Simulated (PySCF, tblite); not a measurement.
**C3H16Ga2N2O3Si, a small molecule taken as a stand-in for a surface group (GaN 2-ring): infrared bands, NMR shifts and core binding energies**

Aim: the infrared bands, NMR shifts and core binding energies of `CO[Si](OC)(OC)[GaH-]1[NH2+][GaH2-][NH2+]1`.

Programs: tblite 0.8.0 and PySCF 2.14.0. All values are calculated, for the isolated system unless a continuum is named. Atoms count from 0, parts from 1.

## 1. The system as given

27 atoms, charge 0, multiplicity 1; geometry: distance geometry start.

## 2. Relaxing the cluster with GFN2-xTB

What the job is given:

```
{"job": {"kind": "relax", "xc": "GFN2-xTB", "basis": "xTB"}, "charge": 0, "multiplicity": 1}
N     -0.351730     0.480512     2.864555
Ga     0.297190    -1.323485     3.205742
N      1.702389    -1.105402     1.890345
Ga     1.048569     0.711457     1.561743
Si     0.192689     0.921957    -0.574168
O     -1.519082     0.472622    -0.582734
C     -2.523829     1.132665     0.109851
O      0.371781     2.601683    -1.149653
C      0.699783     3.655923    -0.343375
O      1.044580    -0.138790    -1.698564
C      1.048376    -1.532259    -1.652689
H     -0.208174     1.074550     3.664138
H     -1.268974     0.485398     2.447851
H     -0.722839    -2.343863     2.772157
H      0.836781    -1.464211     4.588274
H      2.606402    -1.071511     2.296281
H      1.564403    -1.666727     1.084155
H      2.044293     1.795154     1.924846
H     -3.248371     1.521954    -0.551572
H     -2.090563     1.930773     0.646587
H     -2.959287     0.487814     0.792454
H      1.652703     3.531531     0.051740
H      0.013048     3.762660     0.438803
H      0.680061     4.561610    -0.887338
H      1.244618    -1.922691    -2.594800
H      0.091134    -1.840341    -1.354228
H      1.745501    -1.875988    -0.967767
```

Method: GFN2-xTB geometry optimisation, gas phase.

The run is started by

```console
> OMP_NUM_THREADS=1 python cluster_run.py task.json out
```

The driver reads the jobs from task.json and runs them one after another.

The program printed:

```text
step      E/eV     max force
  0   -1002.63136    3.390
  1   -1003.46752    1.650
  2   -1003.83022    1.160
  3   -1003.94625    0.835
  4   -1004.13260    0.711
  5   -1004.22211    1.079
  6   -1004.27924    0.895
  7   -1004.31477    0.534
  8   -1004.36097    0.350
  9   -1004.39600    0.422
 10   -1004.42225    0.495
 11   -1004.44405    0.366
 12   -1004.45982    0.229
 13   -1004.46876    0.206
 14   -1004.47517    0.198
 15   -1004.48207    0.167
 16   -1004.48945    0.173
 17   -1004.49570    0.158
 18   -1004.50039    0.183
 19   -1004.50478    0.160
 20   -1004.50914    0.155
 21   -1004.51259    0.100
 22   -1004.51464    0.073
 23   -1004.51585    0.070
 24   -1004.51724    0.086
 25   -1004.51948    0.110
 26   -1004.52275    0.161
 27   -1004.52661    0.182
 28   -1004.53026    0.138
 29   -1004.53335    0.124
 30   -1004.53586    0.107
 31   -1004.53790    0.100
 32   -1004.53953    0.107
 33   -1004.54124    0.113
 34   -1004.54359    0.138
 35   -1004.54647    0.146
 36   -1004.54901    0.131
 37   -1004.55073    0.104
 38   -1004.55207    0.087
 39   -1004.55356    0.111
 40   -1004.55543    0.116
 41   -1004.55765    0.122
 42   -1004.56007    0.098
 43   -1004.56259    0.132
 44   -1004.56525    0.147
 45   -1004.56779    0.156
 46   -1004.56962    0.148
 47   -1004.57146    0.100
 48   -1004.57288    0.060
 49   -1004.57374    0.078
 50   -1004.57457    0.089
 51   -1004.57524    0.083
 52   -1004.57597    0.082
 53   -1004.57674    0.086
 54   -1004.57743    0.075
 55   -1004.57800    0.053
 56   -1004.57862    0.067
 57   -1004.57939    0.084
 58   -1004.58032    0.101
 59   -1004.58129    0.078
 60   -1004.58214    0.057
 61   -1004.58292    0.071
 62   -1004.58368    0.092
 63   -1004.58427    0.078
 64   -1004.58461    0.043
 65   -1004.58482    0.033
 66   -1004.58504    0.047
 67   -1004.58560    0.081
 68   -1004.58628    0.091
 69   -1004.58736    0.080
 70   -1004.58833    0.066
 71   -1004.58897    0.049
 72   -1004.58938    0.056
 73   -1004.58979    0.055
 74   -1004.59021    0.048
 75   -1004.59058    0.039
 76   -1004.59088    0.034
 77   -1004.59119    0.040
 78   -1004.59156    0.042
 79   -1004.59193    0.044
 80   -1004.59224    0.039
 81   -1004.59253    0.034
 82   -1004.59287    0.043
 83   -1004.59324    0.036
 84   -1004.59354    0.038
 85   -1004.59378    0.038
 86   -1004.59402    0.034
 87   -1004.59445    0.043
 88   -1004.59491    0.049
 89   -1004.59543    0.035
 90   -1004.59584    0.038
 91   -1004.59628    0.042
 92   -1004.59689    0.058
 93   -1004.59781    0.070
 94   -1004.59886    0.060
 95   -1004.59968    0.091
 96   -1004.59915    0.167
 97   -1004.60077    0.046
 98   -1004.60121    0.049
 99   -1004.60219    0.053
100   -1004.60271    0.058
101   -1004.60339    0.053
102   -1004.60400    0.047
103   -1004.60454    0.051
104   -1004.60521    0.064
105   -1004.60584    0.065
106   -1004.60637    0.060
107   -1004.60674    0.057
108   -1004.60730    0.062
109   -1004.60786    0.065
110   -1004.60844    0.064
111   -1004.60890    0.059
112   -1004.60936    0.041
113   -1004.60975    0.033
114   -1004.61022    0.037
115   -1004.61053    0.041
116   -1004.61103    0.045
117   -1004.61151    0.047
118   -1004.61200    0.051
119   -1004.61240    0.036
120   -1004.61261    0.070
121   -1004.61293    0.031
122   -1004.61312    0.030
123   -1004.61335    0.026
124   -1004.61348    0.026
125   -1004.61367    0.021
126   -1004.61383    0.025
127   -1004.61398    0.026
128   -1004.61416    0.031
129   -1004.61440    0.033
130   -1004.61467    0.028
131   -1004.61491    0.030
132   -1004.61511    0.034
133   -1004.61529    0.042
134   -1004.61550    0.040
135   -1004.61573    0.037
136   -1004.61612    0.036
137   -1004.61636    0.039
138   -1004.61669    0.039
139   -1004.61696    0.029
140   -1004.61724    0.034
141   -1004.61755    0.039
142   -1004.61787    0.049
143   -1004.61817    0.039
144   -1004.61843    0.031
145   -1004.61865    0.028
146   -1004.61882    0.034
147   -1004.61899    0.031
148   -1004.61914    0.026
149   -1004.61931    0.026
150   -1004.61949    0.044
151   -1004.61968    0.052
152   -1004.61985    0.041
153   -1004.62001    0.023
154   -1004.62017    0.025
155   -1004.62031    0.023
156   -1004.62040    0.022
157   -1004.62049    0.020
158   -1004.62055    0.019
159   -1004.62064    0.020
160   -1004.62075    0.027
161   -1004.62092    0.036
162   -1004.62114    0.037
163   -1004.62139    0.033
164   -1004.62163    0.030
165   -1004.62188    0.035
166   -1004.62215    0.034
167   -1004.62240    0.031
168   -1004.62261    0.027
169   -1004.62280    0.031
170   -1004.62303    0.042
171   -1004.62333    0.037
172   -1004.62367    0.054
173   -1004.62399    0.031
174   -1004.62425    0.031
175   -1004.62450    0.028
176   -1004.62472    0.026
177   -1004.62497    0.028
178   -1004.62513    0.023
179   -1004.62529    0.024
180   -1004.62550    0.024
181   -1004.62585    0.037
182   -1004.62636    0.051
183   -1004.62698    0.059
184   -1004.62752    0.055
185   -1004.62794    0.042
186   -1004.62822    0.032
187   -1004.62849    0.028
188   -1004.62871    0.025
189   -1004.62895    0.035
190   -1004.62919    0.034
191   -1004.62944    0.025
192   -1004.62963    0.028
193   -1004.62978    0.021
194   -1004.62989    0.024
195   -1004.63001    0.021
196   -1004.63016    0.022
197   -1004.63034    0.031
198   -1004.63053    0.030
199   -1004.63077    0.035
200   -1004.63104    0.037
201   -1004.63104    0.037
202   -1004.63659    0.154
203   -1004.64106    0.241
204   -1004.64617    0.154
205   -1004.65145    0.245
206   -1004.66001    0.305
207   -1004.66974    0.272
208   -1004.67842    0.208
209   -1004.68943    0.269
210   -1004.70299    0.252
211   -1004.71054    0.323
212   -1004.71800    0.334
213   -1004.73016    0.350
214   -1004.73556    0.324
215   -1004.74508    0.204
216   -1004.75198    0.245
217   -1004.75650    0.264
218   -1004.75846    0.526
219   -1004.76227    0.465
220   -1004.76314    0.459
221   -1004.74835    0.858
222   -1004.76046    0.391
223   -1004.77151    0.302
224   -1004.77239    0.428
225   -1004.76729    0.594
226   -1004.77386    0.458
227   -1004.76569    0.642
228   -1004.78238    0.233
229   -1004.77776    0.544
230   -1004.78485    0.212
231   -1004.77651    0.318
232   -1004.78831    0.165
233   -1004.78549    0.293
234   -1004.78990    0.143
235   -1004.78780    0.313
236   -1004.79118    0.077
237   -1004.79102    0.204
238   -1004.79275    0.069
239   -1004.79392    0.067
240   -1004.79564    0.223
241   -1004.79793    0.149
242   -1004.79824    0.190
243   -1004.80074    0.110
244   -1004.80139    0.115
245   -1004.80252    0.058
246   -1004.80293    0.077
247   -1004.80348    0.084
248   -1004.80371    0.074
249   -1004.80414    0.067
250   -1004.80424    0.063
251   -1004.80453    0.028
252   -1004.80458    0.043
253   -1004.80481    0.030
254   -1004.80498    0.024
255   -1004.80512    0.016
256   -1004.80521    0.014
257   -1004.80528    0.016
258   -1004.80538    0.023
259   -1004.80547    0.021
260   -1004.80552    0.017
261   -1004.80556    0.013
262   -1004.80558    0.012
263   -1004.80560    0.007
```

Along the way:

```
step  energy from step 0 (eV)  largest force (eV/Å)
   0                   0.0000                3.3897
  11                  -1.8127                0.3656
  22                  -1.8833                0.0732
  33                  -1.9099                0.1127
  44                  -1.9339                0.1470
  55                  -1.9466                0.0527
  66                  -1.9537                0.0468
  77                  -1.9598                0.0400
  88                  -1.9636                0.0491
  99                  -1.9708                0.0521
 110                  -1.9771                0.0634
 121                  -1.9816                0.0315
 132                  -1.9837                0.0339
 143                  -1.9868                0.0384
 154                  -1.9888                0.0244
 165                  -1.9905                0.0348
 176                  -1.9934                0.0260
 187                  -1.9971                0.0275
 198                  -1.9992                0.0306
 209                  -2.0581                0.2691
 220                  -2.1318                0.4583
 231                  -2.1452                0.3172
 242                  -2.1669                0.1905
 253                  -2.1735                0.0302
 263                  -2.1742                0.0071
```

Distances of close pairs at the start and the end, largest changes first:

```csv
bond,before (Å),after (Å),change (Å)
Ga1–Ga3,2.722,2.900,+0.178
N0–Ga3,1.927,2.084,+0.158
Si4–O7,1.785,1.632,-0.152
Si4–O5,1.770,1.627,-0.143
Si4–O9,1.765,1.629,-0.136
N2–Ga3,1.959,2.086,+0.127
Ga3–H17,1.516,1.601,+0.086
C10–H26,1.036,1.108,+0.072
```

## 3. Harmonic vibrations: GFN2-xTB

What the job is given:

```
{"job": {"kind": "ir", "xc": "GFN2-xTB", "basis": "xTB"}, "charge": 0, "multiplicity": 1}
N     -0.548795     0.662194     2.313322
Ga    -1.263408    -1.181438     2.654877
N      0.126657    -2.004259     1.466340
Ga     0.789404    -0.105961     0.911812
Si     0.206183     0.439231    -1.308205
O     -1.076927    -0.361266    -1.908889
C     -2.331660    -0.370653    -1.290999
O     -0.113722     2.033676    -1.446587
C      0.694959     2.998026    -0.851962
O      1.466008     0.103350    -2.284096
C      2.205860    -1.067196    -2.155420
H     -0.078341     1.061013     3.128373
H     -1.207260     1.376782     1.998875
H     -2.689044    -1.354510     2.078307
H     -0.978807    -1.575544     4.123625
H      0.831371    -2.532393     1.984805
H     -0.193479    -2.628619     0.724069
H      2.198476     0.010276     1.663921
H     -2.816972     0.600829    -1.399739
H     -2.235213    -0.599970    -0.217469
H     -2.939172    -1.138315    -1.770637
H      1.569514     3.201359    -1.473947
H      1.046792     2.651417     0.139291
H      0.111156     3.911320    -0.730442
H      3.184625    -0.907477    -2.608133
H      1.701460    -1.898417    -2.654914
H      2.340335    -1.323455    -1.086179
```

With the program's defaults for keys left out, this is: GFN2-xTB harmonic vibrations, gas phase.

The program printed:

```text
mode    cm-1     km/mol
  1      31.8      0.25
  2      51.2      1.97
  3      56.5      0.78
  4      61.0      1.43
  5      64.7      3.26
  6      73.8      2.71
  7      93.4      0.84
  8     102.9      2.77
  9     106.9      3.80
 10     142.0      0.79
 11     143.9      0.44
 12     152.4      0.03
 13     153.6      0.78
 14     177.9      9.17
 15     209.2      8.27
 16     222.6      9.88
 17     269.3      1.00
 18     275.4     38.08
 19     316.9      1.56
 20     328.7    227.87
 21     347.3      9.46
 22     358.7     20.85
 23     363.2     17.57
 24     395.6      9.31
 25     403.6     27.83
 26     428.5     98.71
 27     430.8     23.51
 28     451.3     57.18
 29     492.2     45.46
 30     567.6    497.55
 31     577.4    361.59
 32     670.0      9.41
 33     676.5      0.96
 34     692.7    132.61
 35     736.4    297.39
 36     772.5     13.02
 37     799.3    597.68
 38     808.8    141.95
 39     811.5     99.30
 40    1106.0    184.00
 41    1107.4    204.75
 42    1123.2      5.40
 43    1131.5     24.17
 44    1134.9     14.31
 45    1137.0      2.06
 46    1150.6     86.67
 47    1161.0     77.60
 48    1162.8     72.88
 49    1402.4      3.57
 50    1407.6      4.11
 51    1409.6      1.41
 52    1457.0    171.89
 53    1459.2     65.32
 54    1460.3      7.60
 55    1465.4    306.54
 56    1470.9     82.77
 57    1473.8     43.05
 58    1476.7     53.70
 59    1477.2     96.93
 60    1477.6     45.26
 61    1703.0    181.25
 62    1727.9    687.86
 63    2758.4     27.04
 64    2763.4    155.66
 65    2827.3     66.05
 66    2943.9     27.23
 67    2956.7     25.59
 68    2965.1     26.23
 69    2982.1     22.01
 70    2988.7     20.50
 71    2990.1     18.13
 72    3279.7      1.89
 73    3282.0      0.30
 74    3291.6      2.16
 75    3297.3     12.56
```

Hardware: 1 thread of Arm Neoverse V1, shared host.

The strongest bands and the atoms that carry them:

| cm⁻¹ | km/mol | atoms |
| --- | --- | --- |
| 568 | 497.6 | H17 54 % |
| 577 | 361.6 | H14 56 %, H13 35 % |
| 736 | 297.4 | Si4 33 %, O7 17 %, O9 16 %, O5 12 % |
| 799 | 597.7 | H16 20 %, H15 19 %, H12 18 %, H11 17 % |
| 1465 | 306.5 | H17 34 %, H26 13 %, H24 12 % |
| 1728 | 687.9 | H14 70 %, H13 28 % |

## 4. NMR shieldings: PBE0/pcSseg-1

The job, as its differences from that of step 3:

```diff
@@ -1,2 +1,2 @@
-{"job": {"kind": "ir", "xc": "GFN2-xTB", "basis": "xTB"}, "charge": 0, "multiplicity": 1}
+{"job": {"kind": "nmr", "xc": "PBE0", "basis": "pcSseg-1"}, "charge": 0, "multiplicity": 1}
 N     -0.548795     0.662194     2.313322
```

With the program's defaults for keys left out, this is: GIAO PBE0/pcSseg-1 NMR shielding, non-relativistic, gas phase.

The program printed:

```text
coarse grid: 102120 points
cycle   1  E = -4596.5654464451  dE =  1.546e-01  |g| = 1.713e+00  |ddm| = 4.829e+00
cycle   2  E = -4596.1004606183  dE =  4.650e-01  |g| = 2.349e+00  |ddm| = 2.829e+00
cycle   3  E = -4596.8941421029  dE = -7.937e-01  |g| = 2.515e-01  |ddm| = 2.066e+00
cycle   4  E = -4596.9046355264  dE = -1.049e-02  |g| = 1.016e-01  |ddm| = 2.525e-01
cycle   5  E = -4596.9056825783  dE = -1.047e-03  |g| = 1.643e-02  |ddm| = 6.241e-02
cycle   6  E = -4596.9057256293  dE = -4.305e-05  |g| = 4.577e-03  |ddm| = 1.701e-02
cycle   7  E = -4596.9057292722  dE = -3.643e-06  |g| = 1.634e-03  |ddm| = 4.569e-03
final grid: 213696 points
cycle   8  E = -4596.9056982662  dE =  3.722e-07  |g| = 2.393e-03  |ddm| = 4.546e-03
cycle   9  E = -4596.9056966251  dE =  1.641e-06  |g| = 3.754e-03  |ddm| = 5.324e-03
cycle  10  E = -4596.9056994065  dE = -2.781e-06  |g| = 1.430e-04  |ddm| = 3.150e-03
cycle  11  E = -4596.9056994100  dE = -3.463e-09  |g| = 3.937e-05  |ddm| = 1.343e-04
cycle  12  E = -4596.9056994101  dE = -1.646e-10  |g| = 5.253e-06  |ddm| = 2.667e-05
converged SCF energy = -4596.9056994101

GIAO shielding tensors (ppm)
atom      isotropic    diamagn.    paramagn.     s11        s22        s33       span
  0 N      244.426     321.463     -77.037    233.960    245.178    254.140     20.179
  1 Ga    1457.268    2637.978   -1180.711   1414.857   1447.152   1509.794     94.937
  2 N      243.813     321.526     -77.713    231.459    245.361    254.619     23.160
  3 Ga    1481.540    2646.647   -1165.107   1374.178   1484.038   1586.404    212.226
  4 Si     370.198     884.280    -514.082    358.216    365.245    387.133     28.917
  5 O      286.745     399.953    -113.208    203.667    301.803    354.764    151.097
  6 C      134.693     248.038    -113.345    109.553    113.806    180.720     71.167
  7 O      286.567     401.138    -114.571    193.431    307.835    358.434    165.003
  8 C      135.202     246.051    -110.849    109.376    116.200    180.030     70.654
  9 O      285.650     399.563    -113.913    186.310    309.368    361.273    174.963
 10 C      135.053     247.026    -111.974    110.406    115.366    179.386     68.980
 11 H       30.200      32.305      -2.105     24.216     24.911     41.472     17.256
 12 H       30.626      34.107      -3.480     24.237     26.470     41.172     16.935
 13 H       26.806      28.878      -2.071     20.668     22.739     37.012     16.344
 14 H       26.975      28.618      -1.643     20.737     21.489     38.698     17.961
 15 H       30.213      32.248      -2.035     24.253     24.862     41.523     17.270
 16 H       30.583      34.041      -3.458     24.154     26.543     41.051     16.897
 17 H       25.904      32.284      -6.381     20.801     21.079     35.831     15.030
 18 H       27.860      30.552      -2.692     23.887     25.550     34.142     10.255
 19 H       27.192      33.657      -6.465     20.732     28.066     32.778     12.047
 20 H       27.802      29.476      -1.674     23.595     25.350     34.461     10.866
 21 H       27.929      28.566      -0.637     23.457     25.420     34.910     11.453
 22 H       28.081      32.406      -4.325     22.740     29.133     32.370      9.630
 23 H       27.946      28.919      -0.973     23.881     25.075     34.880     10.999
 24 H       27.868      28.401      -0.533     23.332     25.271     35.003     11.671
 25 H       28.024      29.870      -1.846     24.031     25.388     34.651     10.620
 26 H       28.037      32.550      -4.513     22.668     29.451     31.992      9.324
```

It took 3.2 min on 1 thread of Arm Neoverse V1, shared host; peak memory 1.9 GiB.

Shifts follow as δ = σ(reference) − σ, with reference shieldings (ppm) from runs at the same level and on the same kind of geometry: $^{1}$H TMS 31.72, $^{13}$C TMS 186.9, $^{29}$Si TMS 349.2, $^{15}$N NH3 267.7, $^{17}$O H2O 336.1. The references are single molecules in the gas phase, so shifts against H2O, NH3, PH3, H3PO4 or CFCl3 are not on the usual liquid scales and can be off by tens of ppm.

| atoms | environment | σ (ppm) | δ (ppm) |
| --- | --- | --- | --- |
| C6 | carbon bonded to O, 3 H | 134.7 | 52.2 |
| C10 | carbon bonded to O, 3 H | 135.1 | 51.9 |
| C8 | carbon bonded to O, 3 H | 135.2 | 51.7 |
| H17 | hydrogen on a Ga bonded to 2 N, Si | 25.90 | 5.81 |
| H13 | hydrogen on a Ga bonded to 2 N | 26.81 | 4.91 |
| H14 | hydrogen on a Ga bonded to 2 N | 26.97 | 4.74 |
| H19 | hydrogen on a carbon bonded to O | 27.19 | 4.52 |
| H20 | hydrogen on a carbon bonded to O | 27.80 | 3.91 |
| H18 | hydrogen on a carbon bonded to O | 27.86 | 3.86 |
| H24 | hydrogen on a carbon bonded to O | 27.87 | 3.85 |
| H21 | hydrogen on a carbon bonded to O | 27.93 | 3.79 |
| H23 | hydrogen on a carbon bonded to O | 27.95 | 3.77 |
| H25 | hydrogen on a carbon bonded to O | 28.02 | 3.69 |
| H26 | hydrogen on a carbon bonded to O | 28.04 | 3.68 |
| H22 | hydrogen on a carbon bonded to O | 28.08 | 3.64 |
| H11 | hydrogen on a nitrogen bonded to 2 Ga | 30.20 | 1.52 |
| H15 | hydrogen on a nitrogen bonded to 2 Ga | 30.21 | 1.50 |
| H16 | hydrogen on a nitrogen bonded to 2 Ga | 30.58 | 1.13 |
| H12 | hydrogen on a nitrogen bonded to 2 Ga | 30.63 | 1.09 |
| N2 | nitrogen bonded to 2 Ga, 2 H | 243.8 | 23.9 |
| N0 | nitrogen bonded to 2 Ga, 2 H | 244.4 | 23.3 |
| Ga1 | Ga bonded to 2 N, 2 H | 1457 | – |
| Ga3 | Ga bonded to 2 N, Si, H | 1482 | – |
| Si4 | silicon bonded to Ga, 3 O | 370.2 | -21.0 |
| O9 | oxygen bonded to C, Si | 285.6 | 50.4 |
| O7 | oxygen bonded to C, Si | 286.6 | 49.5 |
| O5 | oxygen bonded to C, Si | 286.7 | 49.3 |

The run also stored atomic charges by several schemes (e):

```
atoms  Mulliken    IAO  Hirshfeld  ESP fit
   N0     -0.81  -0.71      -0.27    -0.63
  Ga1      0.59   0.49       0.32     0.51
   N2     -0.81  -0.71      -0.27    -0.61
  Ga3      0.05   0.23       0.27     0.48
  Si4      1.31   1.34       0.38     0.51
   O5     -0.63  -0.64      -0.23    -0.32
   C6     -0.04  -0.19      -0.04    -0.14
   O7     -0.62  -0.64      -0.23    -0.34
   C8     -0.03  -0.18      -0.03    -0.11
   O9     -0.61  -0.63      -0.23    -0.34
  C10     -0.03  -0.18      -0.03    -0.11
```

Mayer bond orders: N0–Ga1 0.48, Ga1–N2 0.48, N2–Ga3 0.46, Ga3–Si4 0.91, Si4–O5 0.97, O5–C6 0.90, Si4–O7 0.95, O7–C8 0.92, Si4–O9 0.96, O9–C10 0.92, Ga3–N0 0.47.

Ring of atoms N0, Ga1, N2, Ga3: NICS(0) -4.0, NICS(1) -0.4, NICS(1)zz 3.0 ppm (means of both faces).

(Continued in part 2 of 2.)
